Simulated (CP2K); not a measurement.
# C2H2AlFO (SMILES [OH][Al]1[CH]=[C]1F) at PM3

What is the energy change on altering one bond length of C2H2AlFO at PM3? 

The results are computed with CP2K 2026.2.

3 further runs of the same task are left out: 1 that didn't finish, 2 set aside as unsound or not needed.

## Step 1: The structure to begin with

C2H2AlFO has 7 atoms, charge 0, and is taken as a singlet. SMILES: `[OH][Al]1[CH]=[C]1F`. The shape comes from GFN2-xTB, which is rough for such elements, and wasn't checked as a minimum.

Bond lengths: O1–Al2 1.636 Å, Al2–C3 1.941 Å, Al2–C4 1.960 Å, C3–C4 1.377 Å, C4–F5 1.363 Å, O1–H6 0.952 Å, C3–H7 1.087 Å. Angles: O1–Al2–C3 160.9°, O1–Al2–C4 157.7°, C3–Al2–C4 41.3°, Al2–C3–C4 70.1°, Al2–C4–C3 68.6°, Al2–C4–F5 171.9°, C3–C4–F5 119.5°, Al2–O1–H6 179.8°, Al2–C3–H7 163.7°, C4–C3–H7 126.3°.

## Step 2: Energy and gradient at PM3

Input file molecule.pdb:

```
HETATM    1 O    MOL A   1      -1.593   0.543   1.669  1.00  0.00           O
HETATM    2 Al   MOL A   1      -0.496   0.142   0.523  1.00  0.00          AL
HETATM    3 C    MOL A   1       0.717  -0.911  -0.567  1.00  0.00           C
HETATM    4 C    MOL A   1       0.746   0.405  -0.970  1.00  0.00           C
HETATM    5 F    MOL A   1       1.559   0.773  -2.000  1.00  0.00           F
HETATM    6 H    MOL A   1      -2.229   0.775   2.338  1.00  0.00           H
HETATM    7 H    MOL A   1       1.295  -1.727  -0.993  1.00  0.00           H
END
```

Input file calc.inp:

```
&FORCE_EVAL
  METHOD Quickstep
  &DFT
    &QS
      METHOD PM3
      EPS_DEFAULT 1.0E-10
      &SE
        &COULOMB
          CUTOFF [angstrom] 50
          RC_RANGE [angstrom] 0
        &END COULOMB
        &EXCHANGE
          CUTOFF [angstrom] 50
          RC_RANGE [angstrom] 0
        &END EXCHANGE
      &END SE
    &END QS
    &POISSON
      PERIODIC NONE
      POISSON_SOLVER ANALYTIC
    &END POISSON
    &SCF
      SCF_GUESS ATOMIC
      EPS_SCF 1.0E-07
      MAX_SCF 50
      &OT
        MINIMIZER DIIS
        PRECONDITIONER FULL_SINGLE_INVERSE
      &END OT
      &OUTER_SCF
        EPS_SCF 1.0E-07
        MAX_SCF 5
      &END OUTER_SCF
    &END SCF
    &PRINT
      &MOMENTS
        PERIODIC F
        REFERENCE COM
        MAX_MOMENT 1
      &END MOMENTS
      &MO_CUBES
        NLUMO 3
        NHOMO -1
        WRITE_CUBE F
      &END MO_CUBES
      &HIRSHFELD OFF
      &END HIRSHFELD
    &END PRINT
  &END DFT
  &SUBSYS
    &CELL
      ABC 19.8 18.5 20.3
      PERIODIC NONE
    &END CELL
    &TOPOLOGY
      COORD_FILE_NAME molecule.pdb
      COORD_FILE_FORMAT PDB
      CONN_FILE_FORMAT OFF
      &CENTER_COORDINATES
      &END CENTER_COORDINATES
    &END TOPOLOGY
  &END SUBSYS
  &PRINT
    &FORCES ON
    &END FORCES
  &END PRINT
&END FORCE_EVAL
&GLOBAL
  PROJECT_NAME calc
  RUN_TYPE ENERGY_FORCE
  PRINT_LEVEL MEDIUM
&END GLOBAL
```

Run with:

```sh
$ OMP_NUM_THREADS=1 cp2k.psmp -i calc.inp > calc.out 2>&1
```

Output:

```text
CP2K| version string:                                       CP2K version 2026.2
[...]
 GLOBAL| Method name                                                        CP2K
[...]
 GLOBAL| Run type                                                   ENERGY_FORCE
[...]
                             - Atoms:                                          7
[...]
                             - Spherical basis functions:                     22
[...]
 Number of electrons:                                                         26
[...]
     1 OT DIIS     0.80E-01    0.0     0.34161621       -33.6516009277 -3.37E+01
[...]
    31 OT DIIS     0.80E-01    0.0     0.00000007       -38.5749219878 -7.39E-13
  *** SCF run converged in    31 steps ***
  Core-core repulsion energy [eV]:                           1389.97329445807804
  Core Hamiltonian energy [eV]:                             -1749.53841114768557
  Two-electron integral energy [eV]:                        -1380.22378551610745
  Electronic energy [eV]:                                   -2439.65030390573929
  Total energy [eV]:                                        -1049.67700944766125
  Atomic reference energy [eV]:                              1048.51919234965089
  Heat of formation [kcal/mol]:                               -26.69989868468540
[...]
 SE_DIPOLE| Moment [Debye]          1.87466885       0.20556412      -2.20771646
 SE_DIPOLE| Derivative [a.u.]       0.00000000       0.00000000       0.00000000
 *** WARNING in qs_scf_post_se.F:140 :: Printing of MO cube files not ***
 *** implemented for Semi-Empirical method.                           ***
 ENERGY| Total FORCE_EVAL ( QS ) energy [hartree]            -38.574921987834244
 FORCES| Atomic forces [hartree/bohr]
 FORCES|   Atom     x               y               z               |f|
 FORCES|      1 -3.87392195E-02  1.35964800E-02  4.07017276E-02   5.78119540E-02
 FORCES|      2  4.15347960E-02 -1.56529775E-02 -4.30896560E-02   6.18617284E-02
 FORCES|      3 -1.10887240E-02  4.85800860E-02 -7.12368038E-04   4.98346469E-02
 FORCES|      4  2.03499177E-02 -4.46327021E-02 -1.06519311E-02   5.01962238E-02
 FORCES|      5 -2.55958469E-02  6.96478036E-03  2.71832014E-02   3.79813373E-02
 FORCES|      6  2.15792203E-02 -7.66149098E-03 -2.27524424E-02   3.22805642E-02
 FORCES|      7 -8.04014358E-03 -1.19417578E-03  9.32146856E-03   1.23676894E-02
 FORCES| Sum     3.05311332E-16  2.49800181E-16  1.66533454E-16
 FORCES| Total atomic force                                       4.28192166E-16
[...]
```

Run time: 0.64 s. Hardware: 1 thread of Arm Neoverse V2, shared host.

## Step 3: The distorted shape at the same level

Input file molecule.pdb:

```
HETATM    1 O    MOL A   1      -2.251   0.783   2.356  1.00  0.00           O
HETATM    2 Al   MOL A   1      -0.496   0.142   0.523  1.00  0.00          AL
HETATM    3 C    MOL A   1       0.717  -0.911  -0.567  1.00  0.00           C
HETATM    4 C    MOL A   1       0.746   0.405  -0.970  1.00  0.00           C
HETATM    5 F    MOL A   1       1.559   0.773  -2.000  1.00  0.00           F
HETATM    6 H    MOL A   1      -2.887   1.015   3.025  1.00  0.00           H
HETATM    7 H    MOL A   1       1.295  -1.727  -0.993  1.00  0.00           H
END
```

Input file run.inp:

```
&GLOBAL
   PROJECT_NAME run
   RUN_TYPE ENERGY_FORCE
   PRINT_LEVEL MEDIUM
&END GLOBAL
&FORCE_EVAL
   METHOD QUICKSTEP
   &DFT
      CHARGE 0
      MULTIPLICITY 1
      &QS
         METHOD PM3
         EPS_DEFAULT 1.0E-10
         &SE
            &COULOMB
               CUTOFF [angstrom] 50
               RC_RANGE [angstrom] 0
            &END COULOMB
            &EXCHANGE
               CUTOFF [angstrom] 50
               RC_RANGE [angstrom] 0
            &END EXCHANGE
         &END SE
      &END QS
      # cluster boundary conditions
      &POISSON
         PERIODIC NONE
         POISSON_SOLVER ANALYTIC
      &END POISSON
      &SCF
         SCF_GUESS ATOMIC
         EPS_SCF 1.0E-07
         MAX_SCF 50
         &OT ON
            MINIMIZER DIIS
            PRECONDITIONER FULL_SINGLE_INVERSE
         &END OT
         &OUTER_SCF
            EPS_SCF 1.0E-07
            MAX_SCF 5
         &END OUTER_SCF
      &END SCF
      &PRINT
         &MOMENTS
            PERIODIC F
            REFERENCE COM
            MAX_MOMENT 1
         &END MOMENTS
         &MO_CUBES
            NLUMO 3
            NHOMO -1
            WRITE_CUBE F
         &END MO_CUBES
         &HIRSHFELD OFF
         &END HIRSHFELD
      &END PRINT
   &END DFT
   # structure
   &SUBSYS
      &CELL
         ABC [angstrom] 20.4 18.7 21
         PERIODIC NONE
      &END CELL
      &TOPOLOGY
         COORD_FILE_NAME molecule.pdb
         COORD_FILE_FORMAT PDB
         CONN_FILE_FORMAT OFF
         &CENTER_COORDINATES
         &END CENTER_COORDINATES
      &END TOPOLOGY
   &END SUBSYS
   # extra output
   &PRINT
      &FORCES ON
      &END FORCES
   &END PRINT
&END FORCE_EVAL
```

Run with:

```sh
$ OMP_NUM_THREADS=1 cp2k.psmp run.inp > run.out
```

Output:

```text
CP2K| version string:                                       CP2K version 2026.2
[...]
 GLOBAL| Method name                                                        CP2K
[...]
 GLOBAL| Run type                                                   ENERGY_FORCE
[...]
                             - Atoms:                                          7
[...]
                             - Spherical basis functions:                     22
[...]
 Number of electrons:                                                         26
[...]
     1 OT DIIS     0.80E-01    0.0     0.36119012       -33.8574673684 -3.39E+01
[...]
    12 OT DIIS     0.80E-01    0.0     0.00000010       -38.4173560342 -2.65E-12
  *** SCF run converged in    12 steps ***
  Core-core repulsion energy [eV]:                           1288.95598681366164
  Core Hamiltonian energy [eV]:                             -1742.31362586331898
  Two-electron integral energy [eV]:                        -1184.06356550042528
  Electronic energy [eV]:                                   -2334.34540861353162
  Total energy [eV]:                                        -1045.38942179987021
  Atomic reference energy [eV]:                              1048.51919234965089
  Heat of formation [kcal/mol]:                                72.17422918443928
[...]
 SE_DIPOLE| Moment [Debye]         -1.84370070       1.48520312       1.69559552
 SE_DIPOLE| Derivative [a.u.]       0.00000000       0.00000000       0.00000000
 *** WARNING in qs_scf_post_se.F:140 :: Printing of MO cube files not ***
 *** implemented for Semi-Empirical method.                           ***
 ENERGY| Total FORCE_EVAL ( QS ) energy [hartree]            -38.417356034173650
 FORCES| Atomic forces [hartree/bohr]
 FORCES|   Atom     x               y               z               |f|
 FORCES|      1  4.90947691E-02 -1.66086751E-02 -5.22086781E-02   7.35655525E-02
 FORCES|      2 -4.49030750E-02  1.87901899E-02  4.64355574E-02   6.72727164E-02
 FORCES|      3 -7.33379401E-03  5.11714430E-02 -5.70438902E-03   5.20080875E-02
 FORCES|      4  2.49694924E-02 -5.06188105E-02 -1.41850342E-02   5.81975491E-02
 FORCES|      5 -3.02160869E-02  8.47207717E-03  3.20025318E-02   4.48213124E-02
 FORCES|      6  1.72464819E-02 -7.79862384E-03 -1.72214814E-02   2.55898240E-02
 FORCES|      7 -8.85778748E-03 -3.40760063E-03  1.08814934E-02   1.44388033E-02
 FORCES| Sum    -2.77555756E-16 -3.67761377E-16 -3.33066907E-16
 FORCES| Total atomic force                                       5.68523696E-16
[...]
```

Run time: 0.8 s. Hardware: 1 thread of Arm Neoverse V2, shared host.

## Step 4: Outcome

At PM3:

| quantity | value |
| --- | --- |
| first shape: total energy | -38.57492 Eh |
| first shape: dipole moment | 2.90 D |
| first shape: heat of formation at this unrelaxed shape | -26.7 kcal/mol |
| first shape: largest force on an atom | 3.181 eV/Å |
| distorted shape: total energy | -38.41736 Eh |
| distorted shape: dipole moment | 2.91 D |
| distorted shape: heat of formation at this unrelaxed shape | 72.2 kcal/mol |
| distorted shape: largest force on an atom | 3.783 eV/Å |
| energy change with the O1–Al2 bond stretched from 1.636 to 2.617 Å | 4.288 eV |

**Reading.** With the O1–Al2 bond stretched from 1.636 to 2.617 Å the energy rises by 4.29 eV (99 kcal/mol). The first shape isn't relaxed at this level, so the change isn't measured from a minimum. The largest force (first shape) is 3.18 eV/Å: the shape isn't a stationary point for this species at this level.
